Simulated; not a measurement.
# CH6GeS + H2: a complex and its separated parts

Aim: how far the complex at one end of a reaction step lies below its separated, relaxed parts, level by level.

Program: an electronic-structure code, Gaussian basis. Level of theory: PBE0-D4/def2-TZVP structures, single points in def2-TZVPP, no counterpoise correction. These are calculated values, not measurements.

Levels: SPW92, PBE-D4, BLYP-D4, r2SCAN-D4, B97M-V, PBE0-D4, B3LYP-D4, r2SCAN0-D4, BHLYP-D4, CAM-B3LYP-D4, wB97X-V, wB97M-V, B2PLYP, PBE-QIDH, RPA on PBE, Hartree-Fock, MP2, CCSD, CCSD(T).

Correlated methods freeze the cores. Filled d shells of the heavier atoms are correlated. B3LYP uses VWN-RPA correlation. B2PLYP carries no dispersion term here.

94 further runs of the same task are left out: 94 set aside as unsound or not needed.

### Step 1. The system as given

The complex: 11 atoms, charge 0, spin multiplicity 1.

Atoms are counted from 1 here; the program's logs count them from 0.

Bond lengths: Ge1–S2 2.233 Å, Ge1–H3 1.540 Å, Ge1–H4 1.540 Å, Ge1–C5 1.945 Å, S2–H8 1.343 Å, C5–H9 1.091 Å, C5–H10 1.090 Å, C5–H11 1.090 Å, H6–H7 0.748 Å. Angles: S2–Ge1–H3 109.3°, S2–Ge1–H4 109.2°, S2–Ge1–C5 105.5°, H3–Ge1–H4 109.2°, H3–Ge1–C5 111.8°, H4–Ge1–C5 111.9°, Ge1–S2–H8 95.0°, Ge1–C5–H9 110.0°, Ge1–C5–H10 110.0°, Ge1–C5–H11 110.1°, H9–C5–H10 108.9°, H9–C5–H11 108.8°, H10–C5–H11 109.1°.

As a file:

```
Ge   -0.6420   -0.7228   -0.2069
S     1.4418   -1.5226   -0.1452
H    -1.5350   -1.6917   -1.0048
H    -1.1820   -0.6052    1.2304
C    -0.5068    1.0127   -1.0741
H     1.4915    0.7647    2.0137
H     1.2607    1.3703    2.3868
H     1.1180   -2.6427    0.5208
H    -1.4953    1.4671   -1.1550
H     0.1379    1.6708   -0.4911
H    -0.0885    0.8993   -2.0746
```

Its parts: CH6GeS holds atoms 1, 2, 3, 4, 5, 8, 9, 10, 11; H2 holds atoms 6, 7. Each part counts its atoms afresh in its own runs.

### Step 2. Relaxing CH6GeS alone

Contents of relax-a/in.yaml:

```yaml
crystal:
  periodic: [false, false, false]
  atoms:
    - {symbol: Ge, position_ang: [-0.641984, -0.722766, -0.206890]}
    - {symbol: S, position_ang: [1.441786, -1.522590, -0.145233]}
    - {symbol: H, position_ang: [-1.535024, -1.691726, -1.004819]}
    - {symbol: H, position_ang: [-1.181999, -0.605164, 1.230396]}
    - {symbol: C, position_ang: [-0.506815, 1.012718, -1.074068]}
    - {symbol: H, position_ang: [1.118004, -2.642708, 0.520789]}
    - {symbol: H, position_ang: [-1.495277, 1.467095, -1.154974]}
    - {symbol: H, position_ang: [0.137858, 1.670808, -0.491110]}
    - {symbol: H, position_ang: [-0.088533, 0.899261, -2.074614]}
basis:
  gaussian: {orbitals: def2-TZVP}
hamiltonian: {xc: pbe0, dispersion: d4}
relax: {f_tol: 0.005, max_steps: 200}
```

The run is started by

```console
$ dft run in.yaml --threads 4 --pin off --events-out ev --progress --plain --max-ram 9574MiB
```

Further steps of the session: Relaxing H2 alone; SPW92/def2-TZVPP; PBE-D4/def2-TZVPP; BLYP-D4/def2-TZVPP; r2SCAN-D4/def2-TZVPP; B97M-V/def2-TZVPP; PBE0-D4/def2-TZVPP; B3LYP-D4/def2-TZVPP; r2SCAN0-D4/def2-TZVPP; BHLYP-D4/def2-TZVPP; CAM-B3LYP-D4/def2-TZVPP; wB97X-V/def2-TZVPP; wB97M-V/def2-TZVPP; B2PLYP/def2-TZVPP; PBE-QIDH/def2-TZVPP; RPA on PBE/def2-TZVPP; CCSD(T)/def2-TZVPP; Vibrations of CH6GeS; Vibrations of H2.

Before running it: what results should come out? Wanted: complex less parts, CCSD(T)/def2-TZVPP; with zero-point energy; largest T1 diagnostic.

The runs gave:

| quantity | value |
| --- | --- |
| complex less parts, CCSD(T)/def2-TZVPP | -0.72 kcal/mol |
| with zero-point energy | +0.37 kcal/mol |
| largest T1 diagnostic | 0.010 |

What this shows: At CCSD(T) the complex lies 0.72 kcal/mol below its parts. The functionals run from BLYP-D4, off by -0.05 kcal/mol, to SPW92, off by -1.20 kcal/mol, against CCSD(T). r2SCAN0-D4 is as near within the digits shown. By rung, the mean size of the error is: LDA 1.20, GGA 0.28, meta-GGA 0.14, hybrid 0.19, range-separated hybrid 0.21, double hybrid 0.29 kcal/mol. PBE-D4 gives a relative energy 0.52 kcal/mol too low, an error of 72 % of the reference. No counterpoise was applied, and triple zeta lacks some correlation, so the CCSD(T) reference has a basis error of its own, and close matches with it are partly luck.

Cost: 160 of the runs behind this (inputs of 2 to 11 atoms) needed 0.05 to 84 s of wall time each (median 1.4 s), on 4 threads of Arm Neoverse V2. Among them: BLYP-D4/def2-TZVPP (7 runs), 0.1 to 1.4 s each; B3LYP-D4/def2-TZVPP (7 runs), 0.1 to 1.9 s each; PBE0-D4/def2-TZVPP (7 runs), 0.1 to 2.1 s each; r2SCAN0-D4/def2-TZVPP (7 runs), 0.25 to 3.4 s each; B97M-V/def2-TZVPP (7 runs), 0.15 to 7 s each; PBE0-D4/def2-TZVP vibrational analysis (7 runs), 0.15 to 84 s each. The times give a sense of scale, and aren't a controlled comparison. The hosts were shared, and the program was a development build.
